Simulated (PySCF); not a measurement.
# C₂H₆BNO: NMR shifts at several levels of theory

How much do the NMR shifts of C₂H₆BNO (`CC#[N+][BH2-]O`) depend on the level of theory, and what does each level cost?

Computed with PySCF 2.14.0, with density-fitted response routines of our own, on a single molecule in the gas phase. Atoms are numbered from 0 throughout.

**1. The molecule as given**

11 atoms, charge 0, multiplicity 1; geometry from: GFN2-xTB. The atoms were then displaced at random by about 0.01 Å, so the start is not that level's minimum.

Bonds of the start (Å): C0–C1 1.40, C1–N2 1.13, N2–B3 1.64, B3–O4 1.41, C0–H5 1.10, C0–H6 1.11, C0–H7 1.07, B3–H8 1.17, B3–H9 1.19, O4–H10 0.97.

**2. Relaxing the molecule at PBE0-D3(BJ)/def2-SVP**

What the job is given:

```
{"job": {"xc": "PBE0", "basis": "def2-SVP", "d3": "d3bj", "grid": 1, "shake": 0.01, "kind": "geom"}, "charge": 0, "multiplicity": 1}
C     -2.145620     0.289020     0.312860
C     -0.839170    -0.162250     0.092230
N      0.208430    -0.554300    -0.094520
B      1.772980    -0.543980    -0.598620
O      2.128290     0.815970    -0.526890
H     -2.781440     0.088920    -0.566030
H     -2.133610     1.392160     0.456630
H     -2.580800    -0.155210     1.185050
H      1.588230    -0.899670    -1.700760
H      2.288050    -1.324990     0.134680
H      2.532760     1.028500     0.329630
```

Command:

```sh
> OMP_NUM_THREADS=1 python probes_run.py task.json out
```

The driver reads the jobs from task.json and runs them one after another.

Standard output:

```text
step   0  E = -234.20170843  max force = 0.035786
step   1  E = -234.20875863  max force = 0.005043
step   2  E = -234.20908866  max force = 0.004337
step   3  E = -234.20961885  max force = 0.002526
step   4  E = -234.20975772  max force = 0.002440
step   5  E = -234.20982455  max force = 0.001838
step   6  E = -234.20985307  max force = 0.001332
step   7  E = -234.20987398  max force = 0.001788
step   8  E = -234.20977358  max force = 0.002546
step   9  E = -234.20984124  max force = 0.002163
step  10  E = -234.20986599  max force = 0.001941
step  11  E = -234.20926199  max force = 0.008667
step  12  E = -234.20986960  max force = 0.001571
step  13  E = -234.20987397  max force = 0.001298
step  14  E = -234.20987842  max force = 0.001132
step  15  E = -234.20987713  max force = 0.001189
step  16  E = -234.20987640  max force = 0.001182
step  17  E = -234.20987696  max force = 0.001184
step  18  E = -234.20987726  max force = 0.001180
step  19  E = -234.20987768  max force = 0.001177
step  20  E = -234.20987822  max force = 0.001173
step  21  E = -234.20987896  max force = 0.001167
step  22  E = -234.20987985  max force = 0.001158
step  23  E = -234.20988088  max force = 0.001146
step  24  E = -234.20988198  max force = 0.001130
step  25  E = -234.20988275  max force = 0.001114
step  26  E = -234.20988330  max force = 0.001106
step  27  E = -234.20988382  max force = 0.001118
step  28  E = -234.20988434  max force = 0.001195
step  29  E = -234.20988424  max force = 0.001245
step  30  E = -234.20988414  max force = 0.001274
step  31  E = -234.20988417  max force = 0.001267
step  32  E = -234.20988424  max force = 0.001257
step  33  E = -234.20988423  max force = 0.001254
step  34  E = -234.20988429  max force = 0.001250
step  35  E = -234.20988432  max force = 0.001250
step  36  E = -234.20988436  max force = 0.001250
step  37  E = -234.20988494  max force = 0.001229
step  38  E = -234.20988592  max force = 0.001191
step  39  E = -234.20988707  max force = 0.001148
step  40  E = -234.20988861  max force = 0.001083
step  41  E = -234.20988984  max force = 0.001014
step  42  E = -234.20989117  max force = 0.000928
step  43  E = -234.20989248  max force = 0.000849
step  44  E = -234.20989396  max force = 0.000758
step  45  E = -234.20989551  max force = 0.000640
optimisation not converged
```

Run time: 3.3 min. Hardware: 1 thread of Intel Xeon Platinum 8259CL at 2.50GHz, shared host; peak memory 0.4 GiB.

The steps of the relaxation: (not every step is listed) (the energy doesn't fall at every step)

| step | energy from step 0 (eV) | largest force component (eV/Å) |
| --- | --- | --- |
| 0 | 0.0000 | 1.8402 |
| 1 | -0.1918 | 0.2593 |
| 2 | -0.2008 | 0.2230 |
| 3 | -0.2153 | 0.1299 |
| 4 | -0.2190 | 0.1255 |
| 5 | -0.2209 | 0.0945 |
| 6 | -0.2216 | 0.0685 |
| 7 | -0.2222 | 0.0919 |
| 8 | -0.2195 | 0.1309 |
| 11 | -0.2055 | 0.4457 |
| 14 | -0.2223 | 0.0582 |
| 17 | -0.2223 | 0.0609 |
| 20 | -0.2223 | 0.0603 |
| 23 | -0.2224 | 0.0589 |
| 26 | -0.2224 | 0.0569 |
| 29 | -0.2225 | 0.0640 |
| 32 | -0.2225 | 0.0646 |
| 35 | -0.2225 | 0.0643 |
| 38 | -0.2225 | 0.0612 |
| 40 | -0.2226 | 0.0557 |
| 41 | -0.2226 | 0.0521 |
| 42 | -0.2227 | 0.0477 |
| 43 | -0.2227 | 0.0437 |
| 44 | -0.2227 | 0.0390 |
| 45 | -0.2228 | 0.0329 |

Distances of close pairs at the start and the end, largest changes first:

| bond | before (Å) | after (Å) | change (Å) |
| --- | --- | --- | --- |
| B3–H8 | 1.173 | 1.227 | +0.055 |
| C0–C1 | 1.400 | 1.447 | +0.048 |
| B3–H9 | 1.189 | 1.233 | +0.044 |
| C0–H7 | 1.071 | 1.099 | +0.028 |
| C1–N2 | 1.134 | 1.150 | +0.016 |
| C0–H6 | 1.113 | 1.100 | -0.013 |
| O4–H10 | 0.971 | 0.959 | -0.012 |
| N2–B3 | 1.644 | 1.655 | +0.011 |

The final coordinates are the input of the step that follows.

The optimisation stopped before it met its thresholds, so this geometry is not quite a stationary point, and what follows inherits that.

| at the end point | value |
| --- | --- |
| point group (found at 0.08 Å tolerance) | C1 |
| rotational constants (GHz, main isotopes) | 21.868, 2.038, 1.928 |
| dipole moment (D) | 7.50 |

**3. Nuclear shieldings: PBE0/pcSseg-2**

What the job is given:

```
{"job": {"kind": "nmr", "xc": "PBE0", "basis": "pcSseg-2", "pop": false}, "charge": 0, "multiplicity": 1}
C     -2.276928     0.273518     0.342866
C     -0.890304    -0.000789     0.031866
N      0.209421    -0.217536    -0.226537
B      1.793815    -0.467759    -0.633662
O      2.486992     0.755807    -0.465459
H     -2.929270    -0.277480    -0.349814
H     -2.473243     1.350170     0.236625
H     -2.504344    -0.033888     1.373607
H      1.657104    -0.806384    -1.805412
H      2.079211    -1.403662     0.115850
H      2.885501     0.803595     0.405421
```

With the program's defaults for keys left out, this is: GIAO PBE0/pcSseg-2 NMR shielding, non-relativistic, gas phase.

Standard output:

```text
coarse grid: 9128 points
cycle   1  E = -234.3374712252  dE =  4.932e-01  |g| = 7.818e-01  |ddm| = 2.185e+00
cycle   2  E = -233.9813517866  dE =  3.561e-01  |g| = 1.525e+00  |ddm| = 1.835e+00
cycle   3  E = -234.4641057298  dE = -4.828e-01  |g| = 1.521e-01  |ddm| = 1.431e+00
cycle   4  E = -234.4655593572  dE = -1.454e-03  |g| = 1.347e-01  |ddm| = 1.341e-01
cycle   5  E = -234.4691056537  dE = -3.546e-03  |g| = 2.867e-02  |ddm| = 7.187e-02
cycle   6  E = -234.4692845828  dE = -1.789e-04  |g| = 4.528e-03  |ddm| = 1.973e-02
cycle   7  E = -234.4692892157  dE = -4.633e-06  |g| = 1.100e-03  |ddm| = 3.457e-03
final grid: 88056 points
cycle   8  E = -234.4719301577  dE = -8.050e-05  |g| = 5.955e-03  |ddm| = 4.383e-02
cycle   9  E = -234.4719274552  dE =  2.703e-06  |g| = 7.021e-03  |ddm| = 7.721e-03
cycle  10  E = -234.4719374728  dE = -1.002e-05  |g| = 1.912e-03  |ddm| = 4.339e-03
cycle  11  E = -234.4719381849  dE = -7.121e-07  |g| = 4.983e-04  |ddm| = 1.159e-03
cycle  12  E = -234.4719382236  dE = -3.869e-08  |g| = 2.369e-04  |ddm| = 3.427e-04
cycle  13  E = -234.4719382341  dE = -1.051e-08  |g| = 2.987e-05  |ddm| = 1.399e-04
cycle  14  E = -234.4719382343  dE = -1.955e-10  |g| = 5.800e-06  |ddm| = 2.527e-05
converged SCF energy = -234.4719382343

GIAO shielding tensors (ppm)
atom      isotropic    diamagn.    paramagn.     s11        s22        s33       span
  0 C      183.073     241.718     -58.645    174.724    175.987    198.508     23.784
  1 C       64.128     270.429    -206.301    -30.087    -25.966    248.437    278.525
  2 N        9.938     344.008    -334.070   -156.932   -145.092    331.839    488.771
  3 B      106.210     185.163     -78.953     90.463    105.904    122.261     31.798
  4 O      298.873     386.560     -87.687    272.238    285.860    338.521     66.282
  5 H       29.130      27.292       1.838     24.506     26.987     35.897     11.392
  6 H       29.075      28.000       1.075     24.484     27.133     35.608     11.124
  7 H       29.196      28.008       1.188     24.512     27.042     36.033     11.520
  8 H       27.852      28.125      -0.273     24.731     28.985     29.839      5.109
  9 H       27.799      29.169      -1.371     24.740     28.774     29.882      5.142
 10 H       30.895      31.506      -0.611     23.378     26.860     42.448     19.070
```

It took 49 s on 1 thread of Intel Xeon Platinum 8259CL at 2.50GHz, shared host; peak memory 1.1 GiB.

Shifts follow as δ = σ(reference) − σ, with reference shieldings (ppm) from runs at the same level and on the same kind of geometry: 1H TMS 31.25, 13C TMS 184.1, 15N NH3 261.7, 17O H2O 328.2, 11B BF3·OEt2 99.1. The references are single molecules in the gas phase, so shifts against H2O, NH3, PH3, H3PO4 or CFCl3 are not on the usual liquid scales and can be off by tens of ppm. Atoms listed in one row are averaged.

| atoms | environment | σ (ppm) | δ (ppm) |
| --- | --- | --- | --- |
| C1 | nitrilium-type carbon | 64.1 | 120.0 |
| C0 | methyl carbon α to a nitrile | 183.1 | 1.1 |
| H8, H9 | hydrogen on a boron bonded to N, O | 27.83 | 3.42 |
| H5, H6, H7 | hydrogen on a methyl carbon α to a nitrile | 29.13 | 2.11 |
| H10 | hydrogen on an oxygen bonded to B | 30.90 | 0.35 |
| N2 | donor nitrogen of a Lewis adduct | 9.9 | 251.8 |
| B3 | boron bonded to N, O, 2 H | 106.2 | -7.1 |
| O4 | oxygen bonded to B, H | 298.9 | 29.3 |

**4. NMR shieldings: mPW1PW91/pcSseg-2**

Settings changed since step 3:

```diff
@@ -1,2 +1,2 @@
-{"job": {"kind": "nmr", "xc": "PBE0", "basis": "pcSseg-2", "pop": false}, "charge": 0, "multiplicity": 1}
+{"job": {"kind": "nmr", "xc": "mPW1PW91", "basis": "pcSseg-2", "pop": false}, "charge": 0, "multiplicity": 1}
 C     -2.276928     0.273518     0.342866
```

With the program's defaults for keys left out, this is: GIAO mPW1PW91/pcSseg-2 NMR shielding, non-relativistic, gas phase.

Standard output:

```text
coarse grid: 9128 points
cycle   1  E = -234.5514071444  dE =  4.954e-01  |g| = 7.985e-01  |ddm| = 2.166e+00
cycle   2  E = -234.1773603078  dE =  3.740e-01  |g| = 1.559e+00  |ddm| = 1.922e+00
cycle   3  E = -234.6820971172  dE = -5.047e-01  |g| = 1.541e-01  |ddm| = 1.527e+00
cycle   4  E = -234.6835625478  dE = -1.465e-03  |g| = 1.378e-01  |ddm| = 1.364e-01
cycle   5  E = -234.6872721855  dE = -3.710e-03  |g| = 2.971e-02  |ddm| = 7.400e-02
cycle   6  E = -234.6874633149  dE = -1.911e-04  |g| = 4.701e-03  |ddm| = 1.996e-02
cycle   7  E = -234.6874683219  dE = -5.007e-06  |g| = 1.148e-03  |ddm| = 3.625e-03
final grid: 88056 points
cycle   8  E = -234.6904643281  dE = -7.599e-05  |g| = 4.800e-03  |ddm| = 4.393e-02
cycle   9  E = -234.6904618197  dE =  2.508e-06  |g| = 5.857e-03  |ddm| = 6.023e-03
cycle  10  E = -234.6904687048  dE = -6.885e-06  |g| = 2.180e-03  |ddm| = 3.514e-03
cycle  11  E = -234.6904696886  dE = -9.838e-07  |g| = 3.272e-04  |ddm| = 1.183e-03
cycle  12  E = -234.6904697071  dE = -1.844e-08  |g| = 1.284e-04  |ddm| = 2.236e-04
cycle  13  E = -234.6904697101  dE = -3.038e-09  |g| = 3.032e-05  |ddm| = 1.009e-04
cycle  14  E = -234.6904697103  dE = -1.585e-10  |g| = 6.062e-06  |ddm| = 1.995e-05
converged SCF energy = -234.6904697103

GIAO shielding tensors (ppm)
atom      isotropic    diamagn.    paramagn.     s11        s22        s33       span
  0 C      182.184     242.410     -60.226    173.864    175.102    197.586     23.722
  1 C       63.572     270.236    -206.664    -31.118    -27.033    248.868    279.986
  2 N        9.143     343.591    -334.447   -158.187   -146.148    331.765    489.952
  3 B      106.062     185.467     -79.405     90.431    105.770    121.984     31.553
  4 O      298.661     386.569     -87.908    271.828    286.480    337.675     65.846
  5 H       29.171      27.325       1.846     24.569     27.046     35.897     11.328
  6 H       29.116      28.049       1.067     24.547     27.190     35.610     11.063
  7 H       29.236      28.052       1.184     24.577     27.101     36.030     11.453
  8 H       27.935      28.238      -0.302     24.823     29.059     29.923      5.100
  9 H       27.883      29.297      -1.414     24.831     28.860     29.959      5.128
 10 H       30.951      31.524      -0.572     23.446     26.924     42.484     19.039
```

It took 45 s on 1 thread of Intel Xeon Platinum 8259CL at 2.50GHz, shared host; peak memory 1.1 GiB.

Key values: δ C1 120.0, C0 1.3, N2 251.3, B3 -6.9, H8 3.38, H5 2.12 ppm (means over like atoms).

**5. Shielding tensors: WP04/pcSseg-2**

Settings changed since step 4:

```diff
@@ -1,2 +1,2 @@
-{"job": {"kind": "nmr", "xc": "mPW1PW91", "basis": "pcSseg-2", "pop": false}, "charge": 0, "multiplicity": 1}
+{"job": {"kind": "nmr", "xc": "WP04", "basis": "pcSseg-2", "pop": false}, "charge": 0, "multiplicity": 1}
 C     -2.276928     0.273518     0.342866
```

Method: GIAO WP04/pcSseg-2 NMR shielding, non-relativistic, gas phase.

Standard output:

```text
coarse grid: 9128 points
cycle   1  E = -239.9512806650  dE =  4.903e-01  |g| = 1.139e+00  |ddm| = 2.069e+00
cycle   2  E = -237.5838842590  dE =  2.367e+00  |g| = 3.055e+00  |ddm| = 5.676e+00
cycle   3  E = -240.1585165620  dE = -2.575e+00  |g| = 3.742e-01  |ddm| = 5.550e+00
cycle   4  E = -240.1934449401  dE = -3.493e-02  |g| = 1.637e-01  |ddm| = 4.430e-01
cycle   5  E = -240.1988939193  dE = -5.449e-03  |g| = 6.891e-02  |ddm| = 1.460e-01
cycle   6  E = -240.1994227678  dE = -5.288e-04  |g| = 4.831e-02  |ddm| = 5.040e-02
cycle   7  E = -240.1998823980  dE = -4.596e-04  |g| = 7.081e-03  |ddm| = 2.585e-02
cycle   8  E = -240.1998946503  dE = -1.225e-05  |g| = 1.179e-03  |ddm| = 5.603e-03
cycle   9  E = -240.1998949763  dE = -3.260e-07  |g| = 4.193e-04  |ddm| = 1.338e-03
final grid: 88056 points
cycle  10  E = -240.2092119350  dE = -1.401e-04  |g| = 6.469e-03  |ddm| = 6.163e-02
cycle  11  E = -240.2092027782  dE =  9.157e-06  |g| = 9.155e-03  |ddm| = 8.768e-03
cycle  12  E = -240.2092183686  dE = -1.559e-05  |g| = 3.598e-03  |ddm| = 5.590e-03
cycle  13  E = -240.2092209295  dE = -2.561e-06  |g| = 8.365e-04  |ddm| = 1.986e-03
cycle  14  E = -240.2092210382  dE = -1.087e-07  |g| = 3.941e-04  |ddm| = 5.853e-04
cycle  15  E = -240.2092210671  dE = -2.893e-08  |g| = 4.764e-05  |ddm| = 2.299e-04
cycle  16  E = -240.2092210676  dE = -4.673e-10  |g| = 1.191e-05  |ddm| = 4.339e-05
converged SCF energy = -240.2092210676

GIAO shielding tensors (ppm)
atom      isotropic    diamagn.    paramagn.     s11        s22        s33       span
  0 C      168.347     241.781     -73.433    159.710    160.839    184.493     24.782
  1 C       55.834     266.691    -210.857    -42.195    -38.550    248.248    290.444
  2 N        3.780     336.364    -332.584   -164.657   -151.643    327.639    492.297
  3 B       98.660     185.292     -86.632     84.247     98.659    113.075     28.829
  4 O      288.911     387.774     -98.864    262.627    283.321    320.783     58.156
  5 H       29.404      27.879       1.526     25.128     27.466     35.619     10.491
  6 H       29.355      28.578       0.777     25.106     27.605     35.355     10.249
  7 H       29.464      28.577       0.886     25.136     27.516     35.739     10.603
  8 H       28.751      29.159      -0.408     25.813     29.759     30.681      4.869
  9 H       28.704      30.230      -1.526     25.802     29.670     30.641      4.839
 10 H       31.153      31.696      -0.544     23.963     27.258     42.237     18.275
```

It took 43 s on 1 thread of Intel Xeon Platinum 8259CL at 2.50GHz, shared host; peak memory 1.1 GiB.

In short: δ C1 116.3, C0 3.8, N2 240.9, B3 -4.5, H8 2.88, H5 2.20 ppm (means over like atoms).

**6. NMR shieldings: B97-2/pcSseg-2**

Settings changed since step 5:

```diff
@@ -1,2 +1,2 @@
-{"job": {"kind": "nmr", "xc": "WP04", "basis": "pcSseg-2", "pop": false}, "charge": 0, "multiplicity": 1}
+{"job": {"kind": "nmr", "xc": "B97-2", "basis": "pcSseg-2", "pop": false}, "charge": 0, "multiplicity": 1}
 C     -2.276928     0.273518     0.342866
```

Level: GIAO B97-2/pcSseg-2 NMR shielding, non-relativistic, gas phase.

Standard output:

```text
coarse grid: 9128 points
cycle   1  E = -234.5237390392  dE =  4.822e-01  |g| = 8.110e-01  |ddm| = 2.185e+00
cycle   2  E = -234.0394716039  dE =  4.843e-01  |g| = 1.694e+00  |ddm| = 2.128e+00
cycle   3  E = -234.6582662249  dE = -6.188e-01  |g| = 1.551e-01  |ddm| = 1.761e+00
cycle   4  E = -234.6598523253  dE = -1.586e-03  |g| = 1.426e-01  |ddm| = 1.495e-01
cycle   5  E = -234.6637360336  dE = -3.884e-03  |g| = 4.351e-02  |ddm| = 8.218e-02
cycle   6  E = -234.6641368126  dE = -4.008e-04  |g| = 6.167e-03  |ddm| = 2.679e-02
cycle   7  E = -234.6641453283  dE = -8.516e-06  |g| = 1.474e-03  |ddm| = 4.799e-03
final grid: 88056 points
cycle   8  E = -234.6669597469  dE = -9.505e-05  |g| = 5.062e-03  |ddm| = 6.827e-02
cycle   9  E = -234.6669478393  dE =  1.191e-05  |g| = 8.994e-03  |ddm| = 7.066e-03
cycle  10  E = -234.6669641767  dE = -1.634e-05  |g| = 2.106e-03  |ddm| = 4.725e-03
cycle  11  E = -234.6669651409  dE = -9.642e-07  |g| = 2.729e-04  |ddm| = 1.308e-03
cycle  12  E = -234.6669651566  dE = -1.571e-08  |g| = 7.819e-05  |ddm| = 2.182e-04
cycle  13  E = -234.6669651580  dE = -1.477e-09  |g| = 2.107e-05  |ddm| = 7.814e-05
cycle  14  E = -234.6669651581  dE = -6.742e-11  |g| = 8.479e-06  |ddm| = 1.668e-05
converged SCF energy = -234.6669651581

GIAO shielding tensors (ppm)
atom      isotropic    diamagn.    paramagn.     s11        s22        s33       span
  0 C      181.751     242.478     -60.726    173.510    174.745    196.999     23.489
  1 C       65.955     271.277    -205.322    -27.383    -23.411    248.658    276.041
  2 N       14.082     344.248    -330.166   -149.915   -138.222    330.384    480.300
  3 B      106.730     185.386     -78.657     91.412    106.172    122.605     31.194
  4 O      298.036     386.741     -88.705    272.351    286.679    335.078     62.727
  5 H       29.226      27.358       1.868     24.667     27.134     35.878     11.211
  6 H       29.174      28.138       1.036     24.646     27.280     35.595     10.948
  7 H       29.291      28.128       1.162     24.673     27.187     36.013     11.340
  8 H       28.028      28.237      -0.209     24.929     29.146     30.010      5.082
  9 H       27.968      29.327      -1.359     24.926     28.935     30.044      5.118
 10 H       31.037      31.614      -0.577     23.604     27.015     42.493     18.889
```

Run time: 48 s. Hardware: 1 thread of Intel Xeon Platinum 8259CL at 2.50GHz, shared host; peak memory 0.96 GiB.

Key values: δ C1 117.5, C0 1.7, N2 245.5, B3 -6.6, H8 3.36, H5 2.13 ppm (means over like atoms).

**7. Nuclear shieldings: BHandHLYP/pcSseg-2**

Settings changed since step 6:

```diff
@@ -1,2 +1,2 @@
-{"job": {"kind": "nmr", "xc": "B97-2", "basis": "pcSseg-2", "pop": false}, "charge": 0, "multiplicity": 1}
+{"job": {"kind": "nmr", "xc": "BHandHLYP", "basis": "pcSseg-2", "pop": false}, "charge": 0, "multiplicity": 1}
 C     -2.276928     0.273518     0.342866
```

Level: GIAO BHandHLYP/pcSseg-2 NMR shielding, non-relativistic, gas phase.

Standard output:

```text
coarse grid: 9128 points
cycle   1  E = -234.4863345007  dE =  5.648e-01  |g| = 7.486e-01  |ddm| = 2.158e+00
cycle   2  E = -234.4031614807  dE =  8.317e-02  |g| = 1.039e+00  |ddm| = 1.141e+00
cycle   3  E = -234.6098486158  dE = -2.067e-01  |g| = 1.134e-01  |ddm| = 7.286e-01
cycle   4  E = -234.6111560655  dE = -1.307e-03  |g| = 8.689e-02  |ddm| = 9.647e-02
cycle   5  E = -234.6126214339  dE = -1.465e-03  |g| = 8.931e-03  |ddm| = 4.595e-02
cycle   6  E = -234.6126402212  dE = -1.879e-05  |g| = 2.298e-03  |ddm| = 8.237e-03
cycle   7  E = -234.6126415641  dE = -1.343e-06  |g| = 5.865e-04  |ddm| = 2.532e-03
final grid: 88056 points
cycle   8  E = -234.6180344628  dE = -3.392e-05  |g| = 2.959e-03  |ddm| = 2.714e-02
cycle   9  E = -234.6180343018  dE =  1.610e-07  |g| = 3.173e-03  |ddm| = 3.409e-03
cycle  10  E = -234.6180361274  dE = -1.826e-06  |g| = 6.897e-04  |ddm| = 1.723e-03
cycle  11  E = -234.6180362035  dE = -7.613e-08  |g| = 3.624e-04  |ddm| = 4.914e-04
cycle  12  E = -234.6180362283  dE = -2.477e-08  |g| = 8.393e-05  |ddm| = 2.315e-04
cycle  13  E = -234.6180362297  dE = -1.438e-09  |g| = 1.322e-05  |ddm| = 4.981e-05
cycle  14  E = -234.6180362298  dE = -6.992e-11  |g| = 2.829e-06  |ddm| = 1.839e-05
converged SCF energy = -234.6180362298

GIAO shielding tensors (ppm)
atom      isotropic    diamagn.    paramagn.     s11        s22        s33       span
  0 C      183.656     237.342     -53.686    176.273    177.326    197.368     21.095
  1 C       63.216     270.863    -207.648    -35.468    -30.851    255.967    291.436
  2 N        9.368     344.686    -335.318   -159.242   -149.512    336.858    496.100
  3 B      108.515     181.962     -73.447     94.792    107.706    123.048     28.256
  4 O      301.439     386.452     -85.013    274.837    293.332    336.149     61.312
  5 H       29.286      27.184       2.102     24.626     27.105     36.126     11.500
  6 H       29.226      27.795       1.431     24.599     27.243     35.836     11.236
  7 H       29.347      27.823       1.524     24.653     27.163     36.226     11.573
  8 H       28.322      28.238       0.083     25.185     29.328     30.452      5.267
  9 H       28.305      29.188      -0.882     25.260     29.240     30.416      5.156
 10 H       30.963      31.619      -0.656     23.309     26.754     42.826     19.517
```

It took 38 s on 1 thread of Intel Xeon Platinum 8259CL at 2.50GHz, shared host; peak memory 0.96 GiB.

Key values: δ C1 121.0, C0 0.6, N2 250.4, B3 -5.0, H8 3.14, H5 2.16 ppm (means over like atoms).

(Continued in part 2 of 2.)
